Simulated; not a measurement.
# Zr2BN: a trial structure relaxed, part 2 of 2

The task: take a trial cell of Zr2BN to zero force and stress.

DFT PBE, scalar-relativistic, plane waves, PAW.

## 4. Spin check on a coarse mesh

The input, input.yaml:

```yaml
crystal:
  lattice:
    - [-1.6671042603, 2.6848812419, 3.2281314792]
    - [1.6671042603, -2.6848812419, 3.2281314792]
    - [1.6671042603, 2.6848812419, -3.2281314792]
  atoms:
    - { symbol: Zr, position: [0.7318647508, 0.7318647508, 0.0], spin: 1.0 }
    - { symbol: Zr, position: [0.2681352492, 0.2681352492, 0.0], spin: 1.0 }
    - { symbol: B, position: [0.0, 0.5, 0.5] }
    - { symbol: "N", position: [0.5, 0.0, 0.5] }
basis:
  ecutwfc: 420
kpoints:
  mp_grid: { grid: [6, 6, 6] }
hamiltonian:
  xc: pbe
scf:
  occupations: { method: gaussian, width: 0.1 }
  lower_state_search: "off"
output:
  forces: true
  stress: true
  eigenvalues: true
  populations: true
magnetization:
  spin_polarized: true
```

The run is started by

```bash
> dft run input.yaml --threads 1 --pin off --max-ram 2560MiB --backend cpu --events-out ev --progress --plain --runs-dir out
```

What it wrote (excerpt; [...] marks lines left out):

```text
[...]
SCF converged after 15 iterations
Magnetization: -0.0000 μB (16.0000 up, 16.0000 down)
Absolute magnetization: 0.0000 μB (∫|ρ↑−ρ↓|, with the PAW one-centre terms)
Spin contamination: 0.0000 ħ² per cell (⟨S²⟩ above its minimum at these occupations)
Per-site moments (μB) at R_I (Å): [(2.698360232439049e-7, 0.9242379986207163), (2.698360233305846e-7, 0.9242379986207163), (-4.711145519625008e-6, 0.9913845801302751), (-1.5171422250434027e-7, 0.9242379986207163)]
Free energy (F): -8909.128389 eV
[...]
E sigma→0 (E₀):  -8909.126056 eV
Entropy (-TS):   -0.004665 eV (-1.166 meV/atom)
Fermi energy:    13.512033 eV
[...]
--- Forces (eV/Å), atoms counted from 1 ---
  atom   1  Zr     0.00000000     0.00000000     0.03729283
  atom   2  Zr     0.00000000    -0.00000000    -0.03729283
  atom   3  B      0.00000000     0.00000000     0.00000000
  atom   4  N      0.00000000     0.00000000    -0.00000000
[...]
--- Stress (GPa, compression-positive) ---
       -0.073743       0.000000       0.000000
        0.000000      -0.013217      -0.000000
        0.000000      -0.000000      -0.120095
  P = ⅓ Tr σ = -0.0690 GPa (-0.690 kbar)
--- Band table (eV; the first three rows and the last of 92) ---
  k-point 0 ↑: bands = ["-35.2506", "-35.0760", "-13.7507", "-13.5263", "-13.0563", "-13.0431", "-12.9626", "-12.9215", "-0.6194", "7.1384", "8.2644", "8.3277", "9.1239", "11.7485", "13.6593", "13.7940", "14.1819", "14.5061", "15.0905", "17.0336", "17.2292"]
[...]
--- Löwdin populations: 4 sites ---
  site symbol       q [e]    m [muB]
     0     Zr     11.2692     0.0000
     1     Zr     11.2692     0.0000
     2      B      3.7747    -0.0000
     3      N      5.5939    -0.0000
  spilling = 0.002904 (of n_electrons = 32.000000)
```

Run time: 12 s. Hardware: 1 thread of Arm Neoverse V2, shared host; peak memory 0.39 GiB.

Site by site:

```
atom  Löwdin electrons
 Zr1             11.27
 Zr2             11.27
  B3              3.77
  N4              5.59
```

The same cell is solved with trial moments on Zr. The largest site moment that stays is 0.00 μB and the cell's total 0.00 μB. The workflow keeps spin only above 0.25 μB on a site, so the next run goes without spin.

## 5. Final relaxation

The end of the coarse run is made exact in the group found at a tolerance of 0.06 Å and reduced to its primitive cell.

The input, input.yaml:

```yaml
crystal:
  lattice:
    - [-1.6671042603, 2.6848812419, 3.2281314792]
    - [1.6671042603, -2.6848812419, 3.2281314792]
    - [1.6671042603, 2.6848812419, -3.2281314792]
  atoms:
    - { symbol: Zr, position: [0.7318647508, 0.7318647508, 0.0] }
    - { symbol: Zr, position: [0.2681352492, 0.2681352492, 0.0] }
    - { symbol: B, position: [0.0, 0.5, 0.5] }
    - { symbol: "N", position: [0.5, 0.0, 0.5] }
basis:
  ecutwfc: 420
kpoints:
  mp_grid: { grid: [16, 16, 16] }
hamiltonian:
  xc: pbe
scf:
  occupations: { method: gaussian, width: 0.1 }
output:
  forces: true
  stress: true
  eigenvalues: true
relax:
  adjacent_minimum: "off"
  f_tol: 0.01
  max_steps: 80
  cell: { stress_tol: 0.05 }
```

The run is started by

```bash
> dft run input.yaml --threads 1 --pin off --max-ram 2560MiB --backend cpu --events-out ev --progress --plain --runs-dir out
```

What it wrote:

```text
Warning: RAYON_NUM_THREADS=1 ignored (pool sized by the plan → 1); use --threads N
Engine: dft, aarch64-unknown-linux-gnu
Pseudopotentials: kind: paw
Pseudopotential: Zr, paw, valence charge 12, recommended cutoff 420 eV (normal), Zr.paw
Pseudopotential: B, paw, valence charge 3, recommended cutoff 420 eV (normal), B.paw
Pseudopotential: N, paw, valence charge 5, recommended cutoff 420 eV (normal), N.paw
Functional definition: PBE
  parameter kappa = 0.804
  parameter beta = 0.06672455060314922
  exchange = pbe_x(kappa = kappa, mu = beta*pi^2/3)
  correlation = pbe_c(beta = beta)
Crystal: 4 atoms, lattice volume = 57.796 Å³
Basis set: ecut = 420 eV, 1131 PW (Γ), exchange–correlation on 64×64×64 points (8 copies of the dense FFT grid, shifted against one another)
Bands: 20, of which v1, the nominal top of the filled ones, is band 16 counted from 1 (15 counted from 0)
Symmetry: 8 space group operations
Space group: Immm (ITA 71), of the structure as read, at distance tolerance 3.9e-5 Å
k-points: 621 of 4096
Non-local potential: Zr, projectors of the file, l = 0: 3, l = 1: 2, l = 2: 2, l = 3: 2
Non-local potential: B, projectors of the file, l = 0: 2, l = 1: 2, l = 2: 1
Non-local potential: N, projectors of the file, l = 0: 2, l = 1: 2, l = 2: 1
PAW form: soft (Blöchl's): semilocal exchange-correlation on the pseudo side does not see the compensation charge
PAW one-centre angular grid: Zr, 590 points (default); XC on 64 Gauss nodes
PAW one-centre angular grid: B, 110 points (default); XC on 64 Gauss nodes
PAW one-centre angular grid: N, 110 points (default); XC on 64 Gauss nodes
Initial density: superposition of atomic densities (neutral atoms: chi_scale 0, normalization atom), corrected by the library's trained network
Initial wavefunctions: pseudopotential atomic-orbital guess
Functional: x = pbe(κ = 0.804, μ = 0.2195149727645171), c = pbe(β = 0.06672455060314922)
SCF iter   1: F=—  HF=-8909.129771 eV  |F-HF|=—  |Δ(HF+E_count)|=         —  Δρ=7.33e-3  dr2=4.77e-2  ethr=1.77e-3  ⟨swp⟩=4.2  Hψ=50732  notcnv=0
preconditioner: auto → Kerker (q_TF=auto, 2.472 Å⁻¹)  [metal: Δε(μ)=0.004 eV  Ē_g=6.300 eV  σ=0.100 eV  W_gap=0.02  n_scr=16 (ndim 8)  ℏωp=19.5 eV  f_vac=0.000  D(μ)=1.39/eV (n_scr^D=6)]
SCF iter   2: F=—  HF=-8909.120260 eV  |F-HF|=—  |Δ(HF+E_count)|=   9.51e-3  Δρ=4.00e-3  dr2=1.29e-2  ethr=1.49e-4  ⟨swp⟩=1.0  Hψ=17397  notcnv=0
SCF iter   3: F=—  HF=-8909.117159 eV  |F-HF|=—  |Δ(HF+E_count)|=   3.10e-3  Δρ=1.93e-3  dr2=2.72e-3  ethr=4.03e-5  ⟨swp⟩=2.2  Hψ=17293  notcnv=0
SCF iter   4: F=—  HF=-8909.116674 eV  |F-HF|=—  |Δ(HF+E_count)|=   4.85e-4  Δρ=6.70e-4  dr2=3.28e-4  ethr=8.49e-6  ⟨swp⟩=2.0  Hψ=16558  notcnv=0
SCF iter   5: F=—  HF=-8909.116623 eV  |F-HF|=—  |Δ(HF+E_count)|=   5.13e-5  Δρ=1.89e-4  dr2=1.38e-5  ethr=1.02e-6  ⟨swp⟩=2.1  Hψ=15623  notcnv=0
SCF iter   6: F=—  HF=-8909.116635 eV  |F-HF|=—  |Δ(HF+E_count)|=   1.22e-5  Δρ=2.74e-5  dr2=3.00e-7  ethr=4.31e-8  ⟨swp⟩=2.5  Hψ=19268  notcnv=0
SCF iter   7: F=-8909.116635 eV  HF=-8909.116635 eV  |F-HF|=2.00e-9  |Δ(HF+E_count)|=   1.26e-7  Δρ=4.02e-6  dr2=8.24e-9  ethr=3.13e-10  ⟨swp⟩=4.8  Hψ=50436  notcnv=0
SCF 1 converged in 7 iterations: F = -8909.116635 eV  dr2 = 8.24e-9
relax step   1: F+E_penalty+E_count = -8909.11663541 eV  Δ(F+E_penalty+E_count) = +0.000e0 eV  max|allowed force component| = 1.134e-1 eV/Å  Δτ_max = 0.0000 Å  P = -0.072 GPa  Ω = 57.796 Å³  (7 SCF iters, dr2 threshold 1.00e-7 eV, accepted)
Crystal: 4 atoms, lattice volume = 56.879 Å³
Basis set: ecut = 420 eV, 1119 PW (Γ), exchange–correlation on 64×64×64 points (8 copies of the dense FFT grid, shifted against one another)
Initial density: handed on by an earlier stage of this run
Initial wavefunctions: those handed on with the density
iter 1 solved again at ethr=6.14e-5 eV; its pass at ethr=3.10e-3 eV (dr2=1.96e-2 eV) is discarded
SCF iter   1: F=—  HF=-8909.125463 eV  |F-HF|=—  |Δ(HF+E_count)|=         —  Δρ=4.27e-3  dr2=1.91e-2  ethr=6.14e-5  ⟨swp⟩=1.0  Hψ=74853  notcnv=0
preconditioner: auto → Kerker (q_TF=auto, 2.479 Å⁻¹)  [metal: Δε(μ)=0.004 eV  Ē_g=6.301 eV  σ=0.100 eV  W_gap=0.02  n_scr=16 (ndim 8)  ℏωp=19.7 eV  f_vac=0.000  D(μ)=1.36/eV (n_scr^D=6)]
SCF iter   2: F=—  HF=-8909.122829 eV  |F-HF|=—  |Δ(HF+E_count)|=   2.63e-3  Δρ=1.82e-3  dr2=4.14e-3  ethr=5.98e-5  ⟨swp⟩=1.2  Hψ=12618  notcnv=0
SCF iter   3: F=—  HF=-8909.121986 eV  |F-HF|=—  |Δ(HF+E_count)|=   8.43e-4  Δρ=3.82e-4  dr2=1.62e-4  ethr=1.29e-5  ⟨swp⟩=2.0  Hψ=15157  notcnv=0
SCF iter   4: F=—  HF=-8909.121953 eV  |F-HF|=—  |Δ(HF+E_count)|=   3.36e-5  Δρ=9.75e-5  dr2=4.17e-6  ethr=5.07e-7  ⟨swp⟩=2.0  Hψ=16062  notcnv=0
iter 5 did not close the SCF: its close was put off for the readings that it lacked (scf_convergence_deferred on its scf_iter line)
SCF iter   5: F=-8909.121952 eV  HF=-8909.121952 eV  |F-HF|=4.72e-8  |Δ(HF+E_count)|=   3.20e-7  Δρ=1.20e-5  dr2=1.15e-7  ethr=1.30e-8  ⟨swp⟩=2.0  Hψ=16861  notcnv=0
SCF iter   6: F=-8909.121952 eV  HF=-8909.121952 eV  |F-HF|=3.00e-10  |Δ(HF+E_count)|=   5.58e-9  Δρ=2.43e-6  dr2=2.77e-9  ethr=3.59e-10  ⟨swp⟩=2.1  Hψ=40963  notcnv=0
SCF 2 converged in 6 iterations: F = -8909.121952 eV  dr2 = 2.77e-9
relax step   2: F+E_penalty+E_count = -8909.12195229 eV  Δ(F+E_penalty+E_count) = -5.317e-3 eV  max|allowed force component| = 5.937e-3 eV/Å  Δτ_max = 0.0090 Å  P = +0.815 GPa  Ω = 56.879 Å³  energy of the carried Pulay correction = +1.157e-3 eV  (6 SCF iters, dr2 threshold 4.00e-7 eV, accepted)
Crystal: 4 atoms, lattice volume = 57.253 Å³
Basis set: ecut = 420 eV, 1135 PW (Γ), exchange–correlation on 64×64×64 points (8 copies of the dense FFT grid, shifted against one another)
iter 1 solved again at ethr=4.25e-6 eV; its pass at ethr=3.10e-3 eV (dr2=1.36e-3 eV) is discarded
SCF iter   1: F=—  HF=-8909.121557 eV  |F-HF|=—  |Δ(HF+E_count)|=         —  Δρ=1.38e-3  dr2=1.35e-3  ethr=4.25e-6  ⟨swp⟩=1.2  Hψ=73814  notcnv=0
preconditioner: auto → Kerker (q_TF=auto, 2.476 Å⁻¹)  [metal: Δε(μ)=0.004 eV  Ē_g=6.286 eV  σ=0.100 eV  W_gap=0.02  n_scr=16 (ndim 8)  ℏωp=19.6 eV  f_vac=0.000  D(μ)=1.32/eV (n_scr^D=6)]
SCF iter   2: F=—  HF=-8909.121304 eV  |F-HF|=—  |Δ(HF+E_count)|=   2.53e-4  Δρ=7.28e-4  dr2=4.14e-4  ethr=4.23e-6  ⟨swp⟩=1.0  Hψ=12425  notcnv=0
SCF iter   3: F=—  HF=-8909.121174 eV  |F-HF|=—  |Δ(HF+E_count)|=   1.30e-4  Δρ=1.29e-4  dr2=1.58e-5  ethr=1.29e-6  ⟨swp⟩=2.0  Hψ=16471  notcnv=0
SCF iter   4: F=—  HF=-8909.121176 eV  |F-HF|=—  |Δ(HF+E_count)|=   2.71e-6  Δρ=3.82e-5  dr2=7.87e-7  ethr=4.94e-8  ⟨swp⟩=2.0  Hψ=16625  notcnv=0
iter 5 did not close the SCF: its close was put off for the readings that it lacked (scf_convergence_deferred on its scf_iter line)
SCF iter   5: F=-8909.121176 eV  HF=-8909.121176 eV  |F-HF|=7.06e-9  |Δ(HF+E_count)|=   1.20e-8  Δρ=6.96e-6  dr2=2.01e-8  ethr=2.46e-9  ⟨swp⟩=2.6  Hψ=16961  notcnv=0
SCF iter   6: F=-8909.121176 eV  HF=-8909.121176 eV  |F-HF|=2.15e-10  |Δ(HF+E_count)|=   8.64e-9  Δρ=1.02e-6  dr2=4.20e-10  ethr=6.28e-11  ⟨swp⟩=1.8  Hψ=37962  notcnv=0
SCF 3 converged in 6 iterations: F = -8909.121176 eV  dr2 = 4.20e-10
relax step   3: F+E_penalty+E_count = -8909.12117626 eV  Δ(F+E_penalty+E_count) = +7.760e-4 eV  max|allowed force component| = 4.430e-2 eV/Å  Δτ_max = 0.0032 Å  P = -0.492 GPa  Ω = 57.253 Å³  energy of the carried Pulay correction = +6.833e-4 eV  (6 SCF iters, dr2 threshold 4.00e-7 eV, rejected (line search))
[... 11 lines left out ...]
relax step   4: F+E_penalty+E_count = -8909.12251220 eV  Δ(F+E_penalty+E_count) = -5.599e-4 eV  max|allowed force component| = 3.980e-3 eV/Å  Δτ_max = 0.0002 Å  P = -0.016 GPa  Ω = 57.137 Å³  energy of the carried Pulay correction = +8.296e-4 eV  (7 SCF iters, accepted)
[... 17 lines left out ...]
relax step   5: F+E_penalty+E_count = -8909.12177916 eV  Δ(F+E_penalty+E_count) = +7.330e-4 eV  max|allowed force component| = 3.948e-3 eV/Å  Δτ_max = 0.0000 Å  P = -0.033 GPa  Ω = 57.137 Å³  stress off target by 7.21e-2 GPa  SCF on the basis re-selected at this cell (its energy is not comparable with the rows above)  (8 SCF iters)
[... 13 lines left out ...]
relax step   6: F+E_penalty+E_count = -8909.12185266 eV  Δ(F+E_penalty+E_count) = -7.351e-5 eV  max|allowed force component| = 1.846e-3 eV/Å  Δτ_max = 0.0001 Å  P = +0.005 GPa  Ω = 57.092 Å³  energy of the carried Pulay correction = +5.980e-5 eV  (6 SCF iters, dr2 threshold 1.30e-8 eV, accepted)
iter 1 solved again at ethr=3.69e-8 eV; its pass at ethr=3.10e-3 eV (dr2=1.18e-5 eV) is discarded
SCF iter   1: F=—  HF=-8909.121771 eV  |F-HF|=—  |Δ(HF+E_count)|=         —  Δρ=3.30e-6  dr2=1.09e-9  ethr=3.69e-8  ⟨swp⟩=3.0  Hψ=87428  notcnv=0
eigensolver tolerance schedule: the retry pair's looser diagonalisation over-reported the residual by 10855.25 of it (diagonalisation noise at 0.15 of the residual, at the tolerance the schedule requests for it); recorded, not acted on — ethr = c·dr2/N_el stays at c = 1.0e-1
SCF iter   2: F=—  HF=-8909.121798 eV  |F-HF|=—  |Δ(HF+E_count)|=   2.71e-5  Δρ=1.87e-6  dr2=2.27e-10  ethr=3.40e-12  ⟨swp⟩=2.9  Hψ=26054  notcnv=0
iter 3 did not close the SCF: its close was put off for the readings that it lacked (scf_convergence_deferred on its scf_iter line)
SCF iter   3: F=-8909.121798 eV  HF=-8909.121798 eV  |F-HF|=3.27e-11  |Δ(HF+E_count)|=   1.23e-9  Δρ=2.97e-7  dr2=8.59e-12  ethr=1.00e-12  ⟨swp⟩=2.0  Hψ=17268  notcnv=0
iter 4 did not close the SCF: its close was put off for the readings that it lacked (scf_convergence_deferred on its scf_iter line)
SCF iter   4: F=-8909.121798 eV  HF=-8909.121798 eV  |F-HF|=1.82e-12  |Δ(HF+E_count)|=  3.27e-11  Δρ=5.66e-8  dr2=8.75e-13  ethr=1.00e-12  ⟨swp⟩=1.0  Hψ=12420  notcnv=0
iter 5 did not close the SCF: its close was put off for the readings that it lacked (scf_convergence_deferred on its scf_iter line)
SCF iter   5: F=-8909.121798 eV  HF=-8909.121798 eV  |F-HF|=1.82e-12  |Δ(HF+E_count)|=  1.82e-12  Δρ=9.21e-9  dr2=4.32e-14  ethr=1.00e-12  ⟨swp⟩=1.0  Hψ=12420  notcnv=0
iter 6 did not close the SCF: its close was put off for the readings that it lacked (scf_convergence_deferred on its scf_iter line)
SCF iter   6: F=-8909.121798 eV  HF=-8909.121798 eV  |F-HF|=0.00e0  |Δ(HF+E_count)|=    0.00e0  Δρ=1.46e-9  dr2=1.14e-15  ethr=1.00e-12  ⟨swp⟩=1.0  Hψ=12420  notcnv=0
SCF iter   7: F=-8909.121798 eV  HF=-8909.121798 eV  |F-HF|=1.82e-12  |Δ(HF+E_count)|=  1.82e-12  Δρ=3.84e-10  dr2=4.68e-17  ethr=1.00e-12  ⟨swp⟩=1.0  Hψ=27339  notcnv=0
SCF 7 converged in 7 iterations: F = -8909.121798 eV  dr2 = 4.68e-17
relax step   7: F+E_penalty+E_count = -8909.12179759 eV  Δ(F+E_penalty+E_count) = +5.508e-5 eV  max|allowed force component| = 1.844e-3 eV/Å  Δτ_max = 0.0000 Å  P = +0.004 GPa  Ω = 57.092 Å³  stress off target by 1.39e-2 GPa  SCF on the basis re-selected at this cell (its energy is not comparable with the rows above)  (7 SCF iters)
basis re-selected at this cell: Δ(F+E_penalty+E_count) = +5.508e-5 eV, ΔP = -0.001 GPa vs the last step (what re-selecting the basis moved, of the pressure what is left beyond the Pulay correction that the steps carried, after the strain that the cell walked since its last selection, with what the two solves' SCF thresholds leave and, on support functions, any second-order correction that the steps lacked; it is no measure of the basis error at this ecutwfc). This SCF's stress stands 1.39e-2 GPa from its target on what of the cell is left free (relax.cell.stress_tol is 5.00e-2 GPa) and its largest allowed force component is 1.84e-3 eV/Å (relax.f_tol is 1.00e-2 eV/Å): within both
SCF converged after 7 iterations
Free energy (F): -8909.121798 eV
Harris-Foulkes:  -8909.121798 eV  (|F-HF|=1.82e-12)
Internal energy: -8909.114962 eV  (E = F + TS)
E sigma→0 (E₀):  -8909.118380 eV
Entropy (-TS):   -0.006836 eV (-1.709 meV/atom)
Fermi energy:    13.665737 eV
--- Per-component energies (eV) ---
  E_band       = -149.826111
  E_kinetic    = 841.760865
  E_local      = -1409.229423  (includes V_loc(G=0)·N_el)
  E_nonlocal   = 216.170982
  E_hartree    = 439.653250
  E_xc         = -415.965503
  E_vxc        = -496.969380  (∫ρ·V_xc dr)
  E_paw        = -6112.559515  (= ΣΔE_a)
  E_vpaw       = -180.865787  (= ΣTr[D̂ρ^β])
  E_aug_tail   = 0.000133  (compensation charges beyond the density's cutoff)
  E_ewald      = -2468.945751
  E_smearing   = -0.006836  (= −TS)
  E_closure    = 0.000000  (closes the sum)
  Σ components = -8909.121798   (vs F -8909.121798, Δ=0.00e0)
--- Forces (eV/Å), atoms counted from 1 ---
  atom   1  Zr     0.00000000     0.00000000    -0.00184442
  atom   2  Zr     0.00000000     0.00000000     0.00184442
  atom   3  B      0.00000000     0.00000000    -0.00000000
  atom   4  N      0.00000000     0.00000000     0.00000000
  max |Σ_I F_I| component: 2.17e-19 eV/Å
--- Stress (GPa, compression-positive) ---
        0.003505       0.000000       0.000000
        0.000000      -0.005925       0.000000
        0.000000       0.000000       0.013890
  P = ⅓ Tr σ = 0.0038 GPa (0.038 kbar)
--- Band table (eV; the first three rows and the last of 621) ---
  k-point 0: bands = ["-35.0378", "-34.8501", "-13.5642", "-13.2931", "-12.8573", "-12.8204", "-12.7364", "-12.7054", "-0.4418", "7.3649", "8.4096", "8.5115", "9.2678", "11.9459", "13.7886", "13.8758", "14.3894", "14.9054", "15.2160", "17.4537"]
  k-point 1: bands = ["-35.0343", "-34.8513", "-13.5489", "-13.2930", "-12.8683", "-12.8373", "-12.7317", "-12.7277", "-0.4173", "7.2110", "8.5231", "8.5964", "9.4589", "11.9790", "13.3408", "13.6837", "14.5133", "15.0749", "15.3607", "17.0528"]
  k-point 2: bands = ["-35.0245", "-34.8546", "-13.5072", "-13.2928", "-12.9034", "-12.8965", "-12.7721", "-12.7188", "-0.3518", "6.9379", "8.7637", "8.8404", "9.9306", "12.0444", "12.5945", "13.2452", "14.7843", "15.0794", "15.8566", "16.1406"]
  k-point 620: bands = ["-34.9695", "-34.9149", "-13.6590", "-13.4910", "-12.9668", "-12.7646", "-12.6184", "-12.6062", "-0.0777", "7.5055", "8.0709", "9.8282", "9.9323", "12.6913", "13.3161", "14.4097", "14.5752", "15.1735", "15.2136", "15.7318"]
--- Relaxed structure (5 steps of the walk, 4 accepted, 2 SCFs on fresh bases) ---
  F+E_penalty+E_count = -8909.12179759 eV   max|allowed force component| = 1.844e-3 eV/Å   (the final SCF, on the basis selected at the relaxed cell)
  cell:  # Å, volume = 57.0923 Å³
    - [-1.682401962527453, 2.6440161652032765, 3.208661147678265]
    - [1.682401962527453, -2.6440161652032765, 3.208661147678265]
    - [1.682401962527453, 2.6440161652032765, -3.208661147678265]
  atoms:
    - { symbol: Zr, position: [0.733318287519886, 0.733318287519886, -9.59214154927853e-19] }
    - { symbol: Zr, position: [0.26668171248011374, 0.26668171248011374, -4.8112589687486635e-19] }
    - { symbol: B, position: [-2.0991287441966128e-21, 0.5, 0.5] }
    - { symbol: N, position: [0.5, -4.956695870141485e-19, 0.5] }
```

Run time: 4.7 min. Hardware: 1 thread of Arm Neoverse V2, shared host; peak memory 0.86 GiB.

The steps of the relaxation:

| step | energy from step 1 (eV/cell) | largest force component (eV/Å) | pressure (GPa) | volume (Å³) |
| --- | --- | --- | --- | --- |
| 1 | 0.0000 | 0.1134 | -0.07 | 57.80 |
| 2 | -0.0053 | 0.0059 | 0.82 | 56.88 |
| 3 | -0.0045 | 0.0443 | -0.49 | 57.25 |
| 4 | -0.0059 | 0.0040 | -0.02 | 57.14 |
| 5 | -0.0051 | 0.0039 | -0.03 | 57.14 |
| 6 | -0.0052 | 0.0018 | 0.00 | 57.09 |
| 7 | -0.0052 | 0.0018 | 0.00 | 57.09 |

Step 1 is the start. Steps 5, 7 each repeat the geometry before them on a plane-wave basis chosen anew, so the energy can jump there without any move. Step 3 was tried and not accepted.

Lengths and angles in the start's conventional setting:

|  | before | after | change |
| --- | --- | --- | --- |
| a (Å) | 3.334 | 3.365 | +0.9 % |
| b (Å) | 5.370 | 5.288 | -1.5 % |
| c (Å) | 6.456 | 6.417 | -0.6 % |
| volume (Å³/atom) | 14.45 | 14.27 | -1.2 % |
| shortest distance (Å) | 2.241 | 2.252 | +0.5 % |
| space group (0.01 Å) | Immm | Immm | same |

Forces and stress were held to the start's 8 operations: a distortion of lower symmetry was not tested.

## 6. Summary of results

The summary covers parts 1 to 2. Changes of volume or cell count from the first structure of part 1.

```
                                                              quantity                                                                      value
                                symmetry at the end (tolerance 0.05 Å)                                                  space group Immm (No. 71)
                                                     conventional cell  a = 3.365 Å, b = 5.288 Å, c = 6.417 Å, α = 90.00°, β = 90.00°, γ = 90.00°
                                                                volume                                                              14.27 Å³/atom
energy over the elements (uncorrected; H, N, O, F and Cl as molecules)                                                              -0.38 eV/atom
                                                       gap on the mesh                                                               none (metal)
```

**Reading.** The space group Immm (No. 71) is kept, and the volume per atom grows by 13.2 % from the first guess. A negative formation energy is needed for stability but isn't enough; other structures and compounds were not set against it here. No finished test with a distortion of lower symmetry is shown, so the end may be a saddle point. Other magnetic orders were not searched.
